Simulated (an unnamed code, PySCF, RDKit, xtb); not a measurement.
# AuPBrF3: ranking a sample of isomers, part 2 of 2

A sample of isomers of AuPBrF3 is drawn. Aim: find which of them has the lowest free energy at 298.15 K, then its properties. The sample is small against all isomers, and the most stable one of this formula need not be in it. One structure proposed beforehand is put among the starts (marked given), to see whether the search confirms or beats it.

xtb, the unnamed code and PySCF; isolated molecules. Earlier steps stand in the parts before.

## (13) Density, orbitals and dipole (PBE0/def2-SVPD)

File input.yaml:

```yaml
crystal:
  periodic: [false, false, false]
  atoms:
    - {symbol: Au, position_ang: [-0.857244, 1.087564, -0.376251]}
    - {symbol: Br, position_ang: [-2.273490, 2.961469, -0.767036]}
    - {symbol: F, position_ang: [0.584818, -1.182908, 1.456113]}
    - {symbol: F, position_ang: [0.121404, -1.993015, -0.753594]}
    - {symbol: F, position_ang: [1.974981, -0.516628, -0.381607]}
    - {symbol: P, position_ang: [0.453457, -0.647470, -0.014582]}
basis:
  gaussian: {orbitals: def2-SVPD}
output: {forces: true, orbitals: {seedname: orbitals}}
hamiltonian: {xc: {name: PBE0}}
```

Started as:

```bash
$ dft run input.yaml --threads 2 --pin off --max-ram 5220MiB --events-out events.jsonl --progress --plain --runs-dir runs
```

The log of the run, shortened:

```text
Warning: RAYON_NUM_THREADS=2 ignored (pool sized by the plan → 2); use --threads N
Functional definition: PBE0
  name "PBE0"
[...]
1598 factors; integrals over basis functions are off by at most 4.1e-4 eV
[...]
mean field -91147.31054621 eV, -3349.6018807073 hartree, gradient 4.3e-5 eV, S^2 0.000000; 0 other end points of the search recorded, 0 dependent functions left out
[...]
reference -91147.31058841 eV, -3349.6018822580 hartree; 48, 48 occupied and 121, 121 virtual orbitals, 1598 factors
Total energy: -91147.31058841 eV, -3349.6018822580 hartree
Atom 0 at    -0.857244     1.087564    -0.376251 Å, force     0.040543    -0.052291     0.010953 eV/Å
Atom 1 at    -2.273490     2.961469    -0.767036 Å, force    -0.074064     0.097952    -0.020389 eV/Å
Atom 2 at     0.584818    -1.182908     1.456113 Å, force     0.058581    -0.145110     0.285457 eV/Å
Atom 3 at     0.121404    -1.993015    -0.753594 Å, force    -0.028128    -0.297509    -0.129387 eV/Å
Atom 4 at     1.974981    -0.516628    -0.381607 Å, force     0.319152    -0.019627    -0.059699 eV/Å
Atom 5 at     0.453457    -0.647470    -0.014582 Å, force    -0.316083     0.416585    -0.086934 eV/Å
Dipole moment:     0.497147    -0.657613     0.137140 e Å
```

Run time: 6.3 s. Hardware: 2 threads of Arm Neoverse V2, shared host; peak memory 0.53 GiB.

## (14) Electronic excitations (TD-CAM-B3LYP/def2-SVPD)

An in-house driver calls PySCF's response routines at TD-CAM-B3LYP/def2-SVPD; it has no typed input.

The log of the run:

```text
coarse grid: 38584 points
cycle   1  E = -3349.4444585982  dE = -1.136e+01  |g| = 1.867e+00  |ddm| = 1.116e+01
cycle   2  E = -3334.5933394455  dE =  1.485e+01  |g| = 6.369e+00  |ddm| = 8.580e+01
cycle   3  E = -3350.2178178122  dE = -1.562e+01  |g| = 7.081e-01  |ddm| = 8.570e+01
cycle   4  E = -3350.2994098141  dE = -8.159e-02  |g| = 4.825e-01  |ddm| = 1.069e+00
cycle   5  E = -3350.3356347819  dE = -3.622e-02  |g| = 3.105e-02  |ddm| = 4.197e-01
cycle   6  E = -3350.3358265507  dE = -1.918e-04  |g| = 1.953e-02  |ddm| = 8.231e-02
cycle   7  E = -3350.3358952672  dE = -6.872e-05  |g| = 3.580e-03  |ddm| = 2.287e-02
cycle   8  E = -3350.3359004886  dE = -5.221e-06  |g| = 1.248e-03  |ddm| = 1.238e-02
final grid: 75408 points
cycle   9  E = -3350.3358037922  dE = -4.616e-07  |g| = 9.981e-04  |ddm| = 3.946e-03
cycle  10  E = -3350.3358038488  dE = -5.665e-08  |g| = 9.787e-04  |ddm| = 2.600e-03
cycle  11  E = -3350.3358039915  dE = -1.427e-07  |g| = 6.858e-05  |ddm| = 1.038e-03
cycle  12  E = -3350.3358039935  dE = -2.006e-09  |g| = 3.098e-05  |ddm| = 2.065e-04
cycle  13  E = -3350.3358039940  dE = -4.848e-10  |g| = 1.782e-05  |ddm| = 1.415e-04
converged SCF energy = -3350.3358039940

Static polarisability (au): isotropic 79.284, principal 60.804 60.805 116.243

Singlet excitations
state   eV       nm        f      main configurations
  1   5.1995    238.5   0.00000   H-1->L 0.37, H->L+1 0.37, H->L 0.11
  2   5.2569    235.9   0.00000   H-1->L+1 0.47, H->L 0.47
  3   5.2569    235.9   0.00000   H->L+1 0.47, H-1->L 0.47
  4   5.7470    215.7   0.00808   H-1->L+2 0.52, H->L+2 0.40
  5   5.7471    215.7   0.00767   H->L+2 0.52, H-1->L+2 0.40
  6   5.7550    215.4   0.16374   H-1->L+1 0.34, H->L 0.34, H->L+1 0.10
  7   6.0162    206.1   0.06855   H-2->L 0.81, H-3->L 0.10
  8   6.0164    206.1   0.06855   H-2->L+1 0.81, H-3->L+1 0.10

Triplet excitations (Tamm-Dancoff, eV): 4.9894 5.0889 5.0889
```

The roots found:

| excited state | energy (eV) | strength |
| --- | --- | --- |
| 1 | 5.199 | 0.0000 |
| 2 | 5.257 | 0.0000 |
| 3 | 5.257 | 0.0000 |
| 4 | 5.747 | 0.0081 |
| 5 | 5.747 | 0.0077 |
| 6 | 5.755 | 0.1637 |
| 7 | 6.016 | 0.0685 |
| 8 | 6.016 | 0.0685 |

## (15) The cation at the same geometry (PBE0/def2-SVPD)

Edit input.yaml of step 13 so:

```diff
@@ -11,3 +11,4 @@
   gaussian: {orbitals: def2-SVPD}
-output: {forces: true, orbitals: {seedname: orbitals}}
-hamiltonian: {xc: {name: PBE0}}
+total_charge: 1
+magnetization: {spin_polarized: true, initial_magnetization: 1}
+hamiltonian: {xc: pbe0}
```

Started as:

```bash
$ dft run input.yaml --threads 2 --pin off --max-ram 5220MiB --events-out events.jsonl --progress --plain --runs-dir runs
```

The log of the run, shortened:

```text
Warning: RAYON_NUM_THREADS=2 ignored (pool sized by the plan → 2); use --threads N
[... 2 set-up lines as earlier in the session ...]
[...]
1598 factors; integrals over basis functions are off by at most 4.1e-4 eV
[...]
mean field -91137.33993491 eV, -3349.2354675003 hartree, gradient 9.7e-7 eV, S^2 0.752910; 4 other end points of the search recorded, 0 dependent functions left out
reference -91137.33999040 eV, -3349.2354695393 hartree; 48, 47 occupied and 121, 122 virtual orbitals, 1598 factors
Total energy: -91137.33999040 eV, -3349.2354695393 hartree
```

Wall time 3.8 min (2 threads of Arm Neoverse V2, shared host); peak memory 1.2 GiB.

Difference from the parent: 9.97 eV.

## (16) The anion at the same geometry (PBE0/def2-SVPD)

Edit input.yaml of step 15 so:

```diff
@@ -10,5 +10,11 @@
 basis:
-  gaussian: {orbitals: def2-SVPD}
-total_charge: 1
-magnetization: {spin_polarized: true, initial_magnetization: 1}
-hamiltonian: {xc: pbe0}
+  gaussian:
+    orbitals: def2-SVPD
+total_charge: -1
+magnetization:
+  spin_polarized: true
+  initial_magnetization: 1
+hamiltonian:
+  xc: {name: PBE0}
+scf:
+  lower_state_search: off
```

Started as:

```bash
$ dft run input.yaml --threads 2 --pin off --max-ram 5220MiB --events-out events.jsonl --progress --plain --runs-dir runs
```

The log of the run, shortened:

```text
Warning: RAYON_NUM_THREADS=2 ignored (pool sized by the plan → 2); use --threads N
[... 2 set-up lines as earlier in the session ...]
[...]
1598 factors; integrals over basis functions are off by at most 4.1e-4 eV
[...]
mean field -91147.52418253 eV, -3349.6097316969 hartree, gradient 4.5e-6 eV, S^2 0.753904; 0 other end points of the search recorded, 0 dependent functions left out
reference -91147.52421859 eV, -3349.6097330224 hartree; 49, 48 occupied and 120, 121 virtual orbitals, 1598 factors
Total energy: -91147.52421859 eV, -3349.6097330224 hartree
Checks for a lower state left out: stability, starts, cluster_reference, orbital_swaps, neighbouring_geometries, increment
```

It took 14 s on 2 threads of Arm Neoverse V2, shared host; peak memory 0.76 GiB.

Parent less the species with the added electron: 0.21 eV.

## (17) The triplet at the same geometry (PBE0/def2-SVPD)

Edit input.yaml of step 16 so:

```diff
@@ -12,9 +12,6 @@
     orbitals: def2-SVPD
-total_charge: -1
 magnetization:
   spin_polarized: true
-  initial_magnetization: 1
+  initial_magnetization: 2
 hamiltonian:
   xc: {name: PBE0}
-scf:
-  lower_state_search: off
```

Started as:

```bash
$ dft run input.yaml --threads 2 --pin off --max-ram 5220MiB --events-out events.jsonl --progress --plain --runs-dir runs
```

The log of the run, shortened:

```text
Warning: RAYON_NUM_THREADS=2 ignored (pool sized by the plan → 2); use --threads N
[... 2 set-up lines as earlier in the session ...]
[...]
1598 factors; integrals over basis functions are off by at most 4.1e-4 eV
[...]
mean field -91142.25502104 eV, -3349.4160935841 hartree, gradient 4.6e-6 eV, S^2 2.003933; 9 other end points of the search recorded, 0 dependent functions left out
reference -91142.25506569 eV, -3349.4160952248 hartree; 49, 47 occupied and 120, 122 virtual orbitals, 1598 factors
Total energy: -91142.25506569 eV, -3349.4160952248 hartree
```

It took 94 s on 2 threads of Arm Neoverse V2, shared host; peak memory 0.94 GiB.

It lies 5.06 eV above the singlet.

## (18) Outcome

What follows sums up all 2 parts.

| quantity | value |
| --- | --- |
| lowest structure found | [F][P]([F])([F])[Au][Br] ‡, singlet |
| next finalist | [F][P]([F])([F])[Au][Br] ‡, triplet, 85.0 kcal/mol higher in G |
| share at equilibrium, among the finalists | 100.0 % |
| funnel | 10 starts, 2 minima at GFN2-xTB, 3 screening runs, 3 relaxed, 2 ranked |
| dipole moment (PBE0/def2-SVPD) | 4.01 D |
| HOMO energy (PBE0/def2-SVPD) | -7.79 eV |
| LUMO energy (PBE0/def2-SVPD) | -1.92 eV |
| HOMO–LUMO gap (PBE0/def2-SVPD) | 5.87 eV |
| lowest excitation (TD-CAM-B3LYP/def2-SVPD) | 5.20 eV (f = 0.000) |
| lowest triplet excitation, same level, Tamm-Dancoff | 4.99 eV |
| vertical ionisation energy | 9.97 eV |
| vertical electron affinity | 0.21 eV |
| vertical triplet less singlet | +5.06 eV |

The search ends on `[F][P]([F])([F])[Au][Br]` ‡. The margin of 85.0 kcal/mol over the next finalist is beyond the usual error of the last level; it says nothing of structures that weren't ranked. Spin-orbit coupling, which matters for elements this heavy, is left out. The structure proposed beforehand is the winner. Lowest found is not proven lowest: the search is finite, and each finalist counts with one conformer. Only 1 drawn pattern was tried, so whole families of isomers are missing, and the result ranks this sample alone. The lowest isomer need not be the one that is made and kept in a bottle, which depends on barriers.

‡ marks the bonded skeleton alone, with all bonds drawn single: no Lewis structure was assigned that passes a check against the bond lengths.
